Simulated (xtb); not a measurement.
# GFN2-xTB run of GeSiH4 (SMILES [SiH3][GeH])

What is the electronic atomisation energy of GeSiH4 at GFN2-xTB? 

The calculation is run with xtb 6.7.1.

## (1) Starting point

GeSiH4 has 6 atoms, charge 0, and is taken as a triplet. SMILES: `[SiH3][GeH]`. Geometry: a GFN2-xTB relaxation, a rough one for these elements and not checked as a minimum.

Bond lengths: Si1–Ge2 2.352 Å, Si1–H3 1.473 Å, Si1–H4 1.463 Å, Si1–H5 1.473 Å, Ge2–H6 1.598 Å. Angles: Si1–Ge2–H6 106.0°, Ge2–Si1–H3 114.0°, Ge2–Si1–H4 102.6°, Ge2–Si1–H5 114.0°, H3–Si1–H4 110.2°, H3–Si1–H5 106.0°, H4–Si1–H5 110.2°.

## (2) Energy and gradient at GFN2-xTB

File coord:

```
$coord angs
    -0.2832200    -0.2513400    -0.5274900  Si
     0.8746100    -0.1910000     1.5183800  Ge
    -1.6401700     0.3194800    -0.4645900  H
    -0.3505500    -1.6846500    -0.8125300  H
     0.4025800     0.4543500    -1.6241600  H
     0.9967500     1.3531600     1.9103900  H
$end
```

Launch:

```bash
$ xtb coord --json --grad -c 0 -u 2 --gfn 2 | tee out.txt
```

Output:

```text
* xtb version 6.7.1
[...]
          :  # basis functions                  24          :
[...]
          :  # electrons                        12          :
[...]
          :  Hamiltonian                  GFN2-xTB          :
[...]
          :  net charge                          0          :
          :  unpaired electrons                  2          :
[...]
   *** convergence criteria satisfied after 14 iterations ***
[...]
         ::                     SUMMARY                     ::
         :::::::::::::::::::::::::::::::::::::::::::::::::::::
         :: total energy              -5.604653325447 Eh    ::
         :: gradient norm              0.000264483692 Eh/a0 ::
         :: HOMO-LUMO gap              2.486250214039 eV    ::
         ::.................................................::
         :: SCC energy                -5.638483071450 Eh    ::
         :: -> isotropic ES            0.006278235623 Eh    ::
         :: -> anisotropic ES          0.001261109030 Eh    ::
         :: -> anisotropic XC          0.002376007674 Eh    ::
         :: -> dispersion             -0.003241498786 Eh    ::
         :: repulsion energy           0.033829746003 Eh    ::
         :: add. restraining           0.000000000000 Eh    ::
         :: total charge              -0.000000000000 e     ::
         :::::::::::::::::::::::::::::::::::::::::::::::::::::
[...]
         7        1.0000           -0.2688141              -7.3148 (HOMO)
         8                         -0.1774461              -4.8286 (LUMO)
[...]
          | TOTAL ENERGY               -5.604653325447 Eh   |
          | GRADIENT NORM               0.000264483692 Eh/α |
          | HOMO-LUMO GAP               2.486250214039 eV   |
           -------------------------------------------------
[...]
```

Standard error:

```text
normal termination of xtb
```

It took 0.029 s on 1 thread of Intel Xeon Platinum 8488C (Sapphire Rapids), shared host.

## (3) The Ge atom: the energy at GFN2-xTB

File coord:

```
$coord angs
     0.0000000     0.0000000     0.0000000  Ge
$end
```

Run the same way, it converges to -1.80809 Eh (log not shown).

## (4) The H atom: the energy at GFN2-xTB

File in.coord:

```
$coord angs
     0.0000000     0.0000000     0.0000000  H
$end
```

Launch:

```bash
$ xtb in.coord --json --scc -u 1 --parallel 1 | tee in.out
```

Output:

```text
* xtb version 6.7.1
[...]
          :  # basis functions                   1          :
[...]
          :  # electrons                         1          :
[...]
          :  Hamiltonian                  GFN2-xTB          :
[...]
          :  net charge                          0          :
          :  unpaired electrons                  1          :
[...]
   *** convergence criteria satisfied after 3 iterations ***
[...]
         ::                     SUMMARY                     ::
         :::::::::::::::::::::::::::::::::::::::::::::::::::::
         :: total energy              -0.393482763936 Eh    ::
         :: gradient norm              0.000000000000 Eh/a0 ::
         :: HOMO-LUMO gap              0.000000000000 eV    ::
         ::.................................................::
         :: SCC energy                -0.393482763936 Eh    ::
         :: -> isotropic ES            0.000000000000 Eh    ::
         :: -> anisotropic ES          0.000000000000 Eh    ::
         :: -> anisotropic XC          0.000000000000 Eh    ::
         :: -> dispersion              0.000000000000 Eh    ::
         :: repulsion energy           0.000000000000 Eh    ::
         :: add. restraining           0.000000000000 Eh    ::
         :: total charge               0.000000000000 e     ::
         :::::::::::::::::::::::::::::::::::::::::::::::::::::
[...]
         1        1.0000           -0.3934828             -10.7072 (HOMO)
      -------------------------------------------------------------
[...]
          | TOTAL ENERGY               -0.393482763936 Eh   |
          | GRADIENT NORM               0.000000000000 Eh/α |
          | HOMO-LUMO GAP              10.707211000000 eV   |
           -------------------------------------------------
[...]
```

Standard error:

```text
normal termination of xtb
```

It took 0.025 s on 1 thread of Intel Xeon Platinum 8488C (Sapphire Rapids), shared host.

## (5) The Si atom: a single-point energy at GFN2-xTB

File mol.xyz:

```xyz
1
start
Si     0.000000     0.000000     0.000000
```

Run the same way, it converges to -1.56961 Eh (log not shown).

## (6) Results

Level: GFN2-xTB.

| quantity | value |
| --- | --- |
| molecule: total energy | -5.60465 Eh |
| molecule: dipole moment | 1.30 D |
| molecule: HOMO energy (partly filled) | -7.31 eV |
| molecule: LUMO energy | -4.83 eV |
| molecule: dispersion energy | -8.51 kJ/mol |
| molecule: largest force on an atom | 0.009 eV/Å |
| molecule: mean polarisability (D4 model) | 67.9 bohr³ |
| Ge atom: total energy | -1.80809 Eh |
| Ge atom: dipole moment | 0.00 D |
| Ge atom: HOMO energy (partly filled) | -6.11 eV |
| Ge atom: LUMO energy | -6.11 eV |
| Ge atom: mean polarisability (D4 model) | 41.6 bohr³ |
| H atom: total energy | -0.39348 Eh |
| H atom: dipole moment | 0.00 D |
| H atom: HOMO energy (partly filled) | -10.71 eV |
| H atom: mean polarisability (D4 model) | 5.0 bohr³ |
| Si atom: total energy | -1.56961 Eh |
| Si atom: dipole moment | 0.00 D |
| Si atom: HOMO energy (partly filled) | -4.84 eV |
| Si atom: LUMO energy | -4.84 eV |
| Si atom: mean polarisability (D4 model) | 38.9 bohr³ |
| electronic atomisation energy | 17.770 eV |

**Reading.** The method runs without spin polarisation, so open shells lack the exchange term that lowers high spin: such energies come out too high. Taking the molecule apart into free atoms costs 17.77 eV (410 kcal/mol), before zero-point energy and without spin-orbit coupling. Tight-binding and semi-empirical models aren't fitted to free atoms, so this value can be far from the true one. Mulliken charges (molecule) run from -0.13 on H6 to +0.40 on Si1.
